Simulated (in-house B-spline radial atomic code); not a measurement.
# Db⁴³⁺: excited configurations in jj coupling

How much energy does it take to promote electrons of Db⁴³⁺ to other shells? Each configuration is solved by itself and compared with the reference.

The numbers are computed with in-house B-spline radial atomic code version 1 (Dirac-Hartree-Fock, average of configuration, Fermi nucleus, basis-set limit), except any that are marked as measured or tabulated.

## (1) Starting point

* element: dubnium (Z = 105)
* charge: +43
* electrons: 62
* configuration: 1s2 2s2 2p6 3s2 3p6 3d10 4s2 4p6 4d10 4f14 5s2
* Hamiltonian: Dirac-Coulomb
* nucleus: Fermi, rms radius 5.960 fm

The configuration is taken from the isoelectronic series, and need not be the lowest at this charge.

Settings of the run:

```ini
Z = 105
electrons = 62.0
configuration = 1s2 2s2 2p6 3s2 3p6 3d10 4s2 4p6 4d10 4f14 5s2
hamiltonian = dirac
method = hf
spin_polarised = False
nucleus = fermi
rms_radius = 5.959947587995139
mass_number = 268
atomic_mass = 268.125669
speed_of_light = 137.035999084
```

From the earlier run of the reference: total energy -38706.981887 hartree. Levels, eight at most:

| orbital | occupation | energy (eV) | <r> (bohr) |
| --- | --- | --- | --- |
| 4s1/2 | 2 | -3888.72 | 0.2542 |
| 4p1/2 | 2 | -3667.54 | 0.2506 |
| 4p3/2 | 4 | -3140.98 | 0.2875 |
| 4d3/2 | 4 | -2800.67 | 0.2785 |
| 4d5/2 | 6 | -2708.12 | 0.2888 |
| 4f5/2 | 6 | -2266.33 | 0.2666 |
| 4f7/2 | 8 | -2239.62 | 0.2714 |
| 5s1/2 | 2 | -1921.81 | 0.4759 |

## (2) Configuration 1s2 2s2 2p6 3s2 3p6 3d10 4s2 4p6 4d-4 4d+5 4f14 5s2 8f+1

In configurations, a minus sign after the shell means j = l − 1/2 and a plus sign j = l + 1/2; the count of electrons follows.

Settings: those of step 1 with these lines changed.

```diff
@@ -2,3 +2,3 @@
 electrons = 62.0
-configuration = 1s2 2s2 2p6 3s2 3p6 3d10 4s2 4p6 4d10 4f14 5s2
+configuration = 1s2 2s2 2p6 3s2 3p6 3d10 4s2 4p6 4d-4 4d+5 4f14 5s2 8f+1
 hamiltonian = dirac
```

From the run's result record (rounded, not every field):

```text
status: converged
iterations: 9
energy [hartree]: {"total": -38624.5438558, "kinetic": 51918.2917685, "nuclear": -100028.865918, "coulomb": 10012.7241975, "exact_exchange": -526.693904219}
breit [hartree]: {"gaunt": 67.81903, "retardation": -6.938119, "frequency_dependence": -1.879218}
qed [hartree]: {"self_energy": 62.05858, "uehling": -19.47327, "wichmann_kroll": 1.178852}
recoil [hartree]: 0.04185337
total_with_corrections [hartree]: -38521.736134
orbitals [hartree, bohr; first row names the columns]:
  - ["name", "occ", "eps", "<r>"]
  - ["1s1/2", 2.0, -6017.523, 0.011059]
  - ["2s1/2", 2.0, -1243.0649, 0.045436]
  - ["2p1/2", 2.0, -1206.2832, 0.035963]
  - ["2p3/2", 4.0, -927.46773, 0.048084]
  - ["3s1/2", 2.0, -374.01251, 0.11909]
  - ["3p1/2", 2.0, -357.01743, 0.11091]
  - ["3p3/2", 4.0, -289.69162, 0.13227]
  - ["3d3/2", 4.0, -263.90522, 0.11325]
  - ["3d5/2", 6.0, -251.49449, 0.11941]
  - ["4s1/2", 2.0, -145.01076, 0.25361]
  - ["4p1/2", 2.0, -136.96153, 0.24995]
  - ["4p3/2", 4.0, -117.33037, 0.28655]
  - ["4d3/2", 4.0, -105.01933, 0.27729]
  - ["4d5/2", 5.0, -101.56291, 0.28732]
  - ["4f5/2", 6.0, -85.432211, 0.26492]
  - ["4f7/2", 8.0, -84.338302, 0.26951]
  - ["5s1/2", 2.0, -72.040736, 0.47256]
  - ["8f7/2", 1.0, -16.947053, 1.8138]
sum_r [bohr^k]: {"-1": 953.1208, "1": 13.73939, "2": 7.160265}
energy_minus_base [hartree]: 82.4380307
energy_minus_base_with_corrections [hartree]: 82.3511512
```

Run time: 0.75 s. Hardware: 1 thread, shared host.

energy_minus_base is the energy less that of the reference run.

## (3) Configuration 1s2 2s2 2p6 3s2 3p6 3d10 4s2 4p6 4d10 4f-5 4f+8 5s2 7f-1

Settings: those of step 2 with these lines changed.

```diff
@@ -2,3 +2,3 @@
 electrons = 62.0
-configuration = 1s2 2s2 2p6 3s2 3p6 3d10 4s2 4p6 4d-4 4d+5 4f14 5s2 8f+1
+configuration = 1s2 2s2 2p6 3s2 3p6 3d10 4s2 4p6 4d10 4f-5 4f+8 5s2 7f-1
 hamiltonian = dirac
```

Results of the run:

```text
status: converged
iterations: 9
energy [hartree]: {"total": -38646.5091077, "kinetic": 51940.621934, "nuclear": -100082.658168, "coulomb": 10023.0815056, "exact_exchange": -527.554379035}
breit [hartree]: {"gaunt": 67.88027, "retardation": -6.952444, "frequency_dependence": -1.881504}
qed [hartree]: {"self_energy": 62.06593, "uehling": -19.47253, "wichmann_kroll": 1.178809}
recoil [hartree]: 0.04187434
total_with_corrections [hartree]: -38543.6486966
orbitals [hartree, bohr; first row names the columns]:
  - ["name", "occ", "eps", "<r>"]
  - ["1s1/2", 2.0, -6017.0034, 0.011059]
  - ["2s1/2", 2.0, -1242.6563, 0.045441]
  - ["2p1/2", 2.0, -1205.8124, 0.035967]
  - ["2p3/2", 4.0, -927.10015, 0.048092]
  - ["3s1/2", 2.0, -373.91326, 0.11911]
  - ["3p1/2", 2.0, -356.85473, 0.11093]
  - ["3p3/2", 4.0, -289.624, 0.1323]
  - ["3d3/2", 4.0, -263.68273, 0.11325]
  - ["3d5/2", 6.0, -251.44639, 0.11932]
  - ["4s1/2", 2.0, -144.95713, 0.25354]
  - ["4p1/2", 2.0, -136.77794, 0.24988]
  - ["4p3/2", 4.0, -117.3469, 0.28637]
  - ["4d3/2", 4.0, -104.73902, 0.27727]
  - ["4d5/2", 6.0, -101.44646, 0.28727]
  - ["4f5/2", 5.0, -85.300056, 0.26463]
  - ["4f7/2", 8.0, -84.353329, 0.26925]
  - ["5s1/2", 2.0, -71.869124, 0.47248]
  - ["7f5/2", 1.0, -22.638171, 1.3246]
sum_r [bohr^k]: {"-1": 953.633, "1": 13.26722, "2": 5.448043}
energy_minus_base [hartree]: 60.4727788
energy_minus_base_with_corrections [hartree]: 60.4385886
```

Run time: 0.78 s. Hardware: 1 thread, shared host.

Radial density 4πr²n(r) and radial functions P(r) = rR(r):

| r (bohr) | 4πr²n | 4f7/2 | 7f5/2 |
| --- | --- | --- | --- |
| 0.00132 | 65.79 | 0.0000 | 0.0000 |
| 0.00203 | 99.27 | 0.0000 | 0.0000 |
| 0.00311 | 137.5 | 0.0000 | 0.0000 |
| 0.00478 | 169.5 | 0.0000 | 0.0000 |
| 0.00735 | 177.6 | 0.0002 | 0.0002 |
| 0.0113 | 159.6 | 0.0012 | 0.0007 |
| 0.0174 | 154.9 | 0.0056 | 0.0030 |
| 0.0267 | 194.4 | 0.0240 | 0.0121 |
| 0.0410 | 201.0 | 0.0930 | 0.0442 |
| 0.0630 | 169.7 | 0.3088 | 0.1383 |
| 0.0969 | 206.6 | 0.8220 | 0.3367 |
| 0.149 | 145.4 | 1.6043 | 0.5331 |
| 0.229 | 146.7 | 2.0532 | 0.2840 |
| 0.352 | 81.58 | 1.4828 | -0.5180 |
| 0.541 | 11.67 | 0.4726 | -0.2384 |
| 0.831 | 0.9466 | 0.0426 | 0.7822 |
| 1.28 | 0.8632 | 0.0005 | -0.9288 |
| 1.96 | 0.2890 | 0.0000 | -0.5376 |
| 3.02 | 0.0001479 | 0.0000 | -0.0122 |
| 4.64 | 5.925e-11 | 0.0000 | 0.0000 |

On the record's full grid the radial density has clear maxima near r = 0.0073, 0.033, 0.097, 0.23, 1.6 bohr.

X-ray form factor of the spherical density:

| sinθ/λ (1/Å) | f (electrons) |
| --- | --- |
| 0 | 62.000 |
| 0.1 | 61.608 |
| 0.2 | 60.528 |
| 0.3 | 58.978 |
| 0.4 | 57.148 |
| 0.6 | 52.854 |
| 0.8 | 47.691 |
| 1 | 42.136 |
| 1.4 | 32.014 |
| 1.8 | 24.372 |
| 2.5 | 16.957 |
| 4 | 10.979 |
| 6 | 6.428 |

## (4) 1s2 2s2 2p6 3s2 3p6 3d10 4s2 4p6 4d-4 4d+5 4f14 5s2 9f+1

Settings: those of step 3 with these lines changed.

```diff
@@ -2,3 +2,3 @@
 electrons = 62.0
-configuration = 1s2 2s2 2p6 3s2 3p6 3d10 4s2 4p6 4d10 4f-5 4f+8 5s2 7f-1
+configuration = 1s2 2s2 2p6 3s2 3p6 3d10 4s2 4p6 4d-4 4d+5 4f14 5s2 9f+1
 hamiltonian = dirac
```

Results of the run:

```text
status: converged
iterations: 9
energy [hartree]: {"total": -38620.8097113, "kinetic": 51914.6122297, "nuclear": -100011.911055, "coulomb": 10003.1504624, "exact_exchange": -526.66134851}
breit [hartree]: {"gaunt": 67.81832, "retardation": -6.937874, "frequency_dependence": -1.879237}
qed [hartree]: {"self_energy": 62.05877, "uehling": -19.47332, "wichmann_kroll": 1.178856}
recoil [hartree]: 0.04184923
total_with_corrections [hartree]: -38518.0023408
orbitals [hartree, bohr; first row names the columns]:
  - ["name", "occ", "eps", "<r>"]
  - ["1s1/2", 2.0, -6017.6851, 0.011059]
  - ["2s1/2", 2.0, -1243.2282, 0.045436]
  - ["2p1/2", 2.0, -1206.4462, 0.035963]
  - ["2p3/2", 4.0, -927.63099, 0.048084]
  - ["3s1/2", 2.0, -374.17443, 0.11909]
  - ["3p1/2", 2.0, -357.18003, 0.11091]
  - ["3p3/2", 4.0, -289.85236, 0.13226]
  - ["3d3/2", 4.0, -264.06794, 0.11325]
  - ["3d5/2", 6.0, -251.65546, 0.11941]
  - ["4s1/2", 2.0, -145.16442, 0.2536]
  - ["4p1/2", 2.0, -137.11547, 0.24994]
  - ["4p3/2", 4.0, -117.48172, 0.28654]
  - ["4d3/2", 4.0, -105.17153, 0.27726]
  - ["4d5/2", 5.0, -101.7141, 0.28729]
  - ["4f5/2", 6.0, -85.585658, 0.26489]
  - ["4f7/2", 8.0, -84.490387, 0.26949]
  - ["5s1/2", 2.0, -72.180811, 0.47249]
  - ["9f7/2", 1.0, -13.212717, 2.3639]
sum_r [bohr^k]: {"-1": 952.9593, "1": 14.28857, "2": 9.732551}
energy_minus_base [hartree]: 86.1721753
energy_minus_base_with_corrections [hartree]: 86.0849445
```

Wall time 0.8 s (1 thread, shared host).

## (5) Configuration 1s2 2s2 2p6 3s2 3p6 3d10 4s2 4p6 4d10 4f-5 4f+8 5s2 5f-1

Settings: those of step 4 with these lines changed.

```diff
@@ -2,3 +2,3 @@
 electrons = 62.0
-configuration = 1s2 2s2 2p6 3s2 3p6 3d10 4s2 4p6 4d-4 4d+5 4f14 5s2 9f+1
+configuration = 1s2 2s2 2p6 3s2 3p6 3d10 4s2 4p6 4d10 4f-5 4f+8 5s2 5f-1
 hamiltonian = dirac
```

Results of the run:

```text
status: converged
iterations: 9
energy [hartree]: {"total": -38671.3348951, "kinetic": 51964.9379077, "nuclear": -100191.989991, "coulomb": 10083.7634858, "exact_exchange": -528.046297241}
breit [hartree]: {"gaunt": 67.89277, "retardation": -6.954477, "frequency_dependence": -1.88119}
qed [hartree]: {"self_energy": 62.06246, "uehling": -19.47172, "wichmann_kroll": 1.178762}
recoil [hartree]: 0.04187877
total_with_corrections [hartree]: -38568.4664071
orbitals [hartree, bohr; first row names the columns]:
  - ["name", "occ", "eps", "<r>"]
  - ["1s1/2", 2.0, -6015.953, 0.011059]
  - ["2s1/2", 2.0, -1241.5914, 0.045441]
  - ["2p1/2", 2.0, -1204.7515, 0.035966]
  - ["2p3/2", 4.0, -926.03443, 0.048092]
  - ["3s1/2", 2.0, -372.85785, 0.11912]
  - ["3p1/2", 2.0, -355.80492, 0.11094]
  - ["3p3/2", 4.0, -288.57466, 0.13232]
  - ["3d3/2", 4.0, -262.64376, 0.11327]
  - ["3d5/2", 6.0, -250.38596, 0.11933]
  - ["4s1/2", 2.0, -143.99909, 0.25366]
  - ["4p1/2", 2.0, -135.82105, 0.25001]
  - ["4p3/2", 4.0, -116.41428, 0.28658]
  - ["4d3/2", 4.0, -103.80577, 0.27757]
  - ["4d5/2", 6.0, -100.51398, 0.28756]
  - ["4f5/2", 5.0, -84.372978, 0.26494]
  - ["4f7/2", 8.0, -83.400547, 0.26966]
  - ["5s1/2", 2.0, -71.112139, 0.4737]
  - ["5f5/2", 1.0, -47.475225, 0.56274]
sum_r [bohr^k]: {"-1": 954.6743, "1": 12.51719, "2": 3.834113}
energy_minus_base [hartree]: 35.6469914
energy_minus_base_with_corrections [hartree]: 35.6208781
```

It took 0.67 s on 1 thread, shared host.

## (6) 1s2 2s2 2p6 3s2 3p6 3d10 4s2 4p6 4d10 4f-5 4f+8 5s2 9g-1

Settings: those of step 5 with these lines changed.

```diff
@@ -2,3 +2,3 @@
 electrons = 62.0
-configuration = 1s2 2s2 2p6 3s2 3p6 3d10 4s2 4p6 4d10 4f-5 4f+8 5s2 5f-1
+configuration = 1s2 2s2 2p6 3s2 3p6 3d10 4s2 4p6 4d10 4f-5 4f+8 5s2 9g-1
 hamiltonian = dirac
```

Results of the run:

```text
status: converged
iterations: 9
energy [hartree]: {"total": -38636.3094717, "kinetic": 51930.4297912, "nuclear": -100037.822621, "coulomb": 9998.55740866, "exact_exchange": -527.474050106}
breit [hartree]: {"gaunt": 67.87441, "retardation": -6.951406, "frequency_dependence": -1.88163}
qed [hartree]: {"self_energy": 62.06689, "uehling": -19.47273, "wichmann_kroll": 1.178821}
recoil [hartree]: 0.0418688
total_with_corrections [hartree]: -38533.4532379
orbitals [hartree, bohr; first row names the columns]:
  - ["name", "occ", "eps", "<r>"]
  - ["1s1/2", 2.0, -6017.4328, 0.011059]
  - ["2s1/2", 2.0, -1243.0898, 0.045441]
  - ["2p1/2", 2.0, -1206.245, 0.035967]
  - ["2p3/2", 4.0, -927.53396, 0.048092]
  - ["3s1/2", 2.0, -374.33583, 0.11911]
  - ["3p1/2", 2.0, -357.27588, 0.11092]
  - ["3p3/2", 4.0, -290.04319, 0.13229]
  - ["3d3/2", 4.0, -264.09982, 0.11324]
  - ["3d5/2", 6.0, -251.87147, 0.11931]
  - ["4s1/2", 2.0, -145.3426, 0.25351]
  - ["4p1/2", 2.0, -137.1646, 0.24984]
  - ["4p3/2", 4.0, -117.72554, 0.28632]
  - ["4d3/2", 4.0, -105.12009, 0.2772]
  - ["4d5/2", 6.0, -101.82532, 0.2872]
  - ["4f5/2", 5.0, -85.682937, 0.26455]
  - ["4f7/2", 8.0, -84.737098, 0.26915]
  - ["5s1/2", 2.0, -72.216319, 0.4723]
  - ["9g7/2", 1.0, -12.437766, 2.4185]
sum_r [bohr^k]: {"-1": 953.206, "1": 14.3583, "2": 10.07916}
energy_minus_base [hartree]: 70.6724148
energy_minus_base_with_corrections [hartree]: 70.6340474
```

Run time: 0.85 s. Hardware: 1 thread, shared host.

## (7) Energies above the reference

| net move | configuration | energy above the reference (eV) | with Breit, QED, recoil (eV) | largest <r> (bohr) |
| --- | --- | --- | --- | --- |
| 4f5/2 → 5f5/2 | 1s2 2s2 2p6 3s2 3p6 3d10 4s2 4p6 4d10 4f-5 4f+8 5s2 5f-1 | 970.00 | 969.29 | 0.563 |
| 4f5/2 → 7f5/2 | 1s2 2s2 2p6 3s2 3p6 3d10 4s2 4p6 4d10 4f-5 4f+8 5s2 7f-1 | 1645.55 | 1644.62 | 1.32 |
| 4f5/2 → 9g7/2 | 1s2 2s2 2p6 3s2 3p6 3d10 4s2 4p6 4d10 4f-5 4f+8 5s2 9g-1 | 1923.09 | 1922.05 | 2.42 |
| 4d5/2 → 8f7/2 | 1s2 2s2 2p6 3s2 3p6 3d10 4s2 4p6 4d-4 4d+5 4f14 5s2 8f+1 | 2243.25 | 2240.89 | 1.81 |
| 4d5/2 → 9f7/2 | 1s2 2s2 2p6 3s2 3p6 3d10 4s2 4p6 4d-4 4d+5 4f14 5s2 9f+1 | 2344.86 | 2342.49 | 2.36 |

What this shows: The lowest of them is 4f5/2 → 5f5/2 at 970.00 eV and the highest 4d5/2 → 9f7/2 at 2344.86 eV. 2 of them lie more than 2 % above the ionisation threshold that Koopmans' theorem gives (1921.81 eV), where such states can decay by emitting an electron. Two partly filled shells share a symmetry and can mix in the average, which may lower the energy, for: 4f5/2 → 5f5/2; 4f5/2 → 7f5/2. These are averages over configurations, without correlation, not spectroscopic levels.
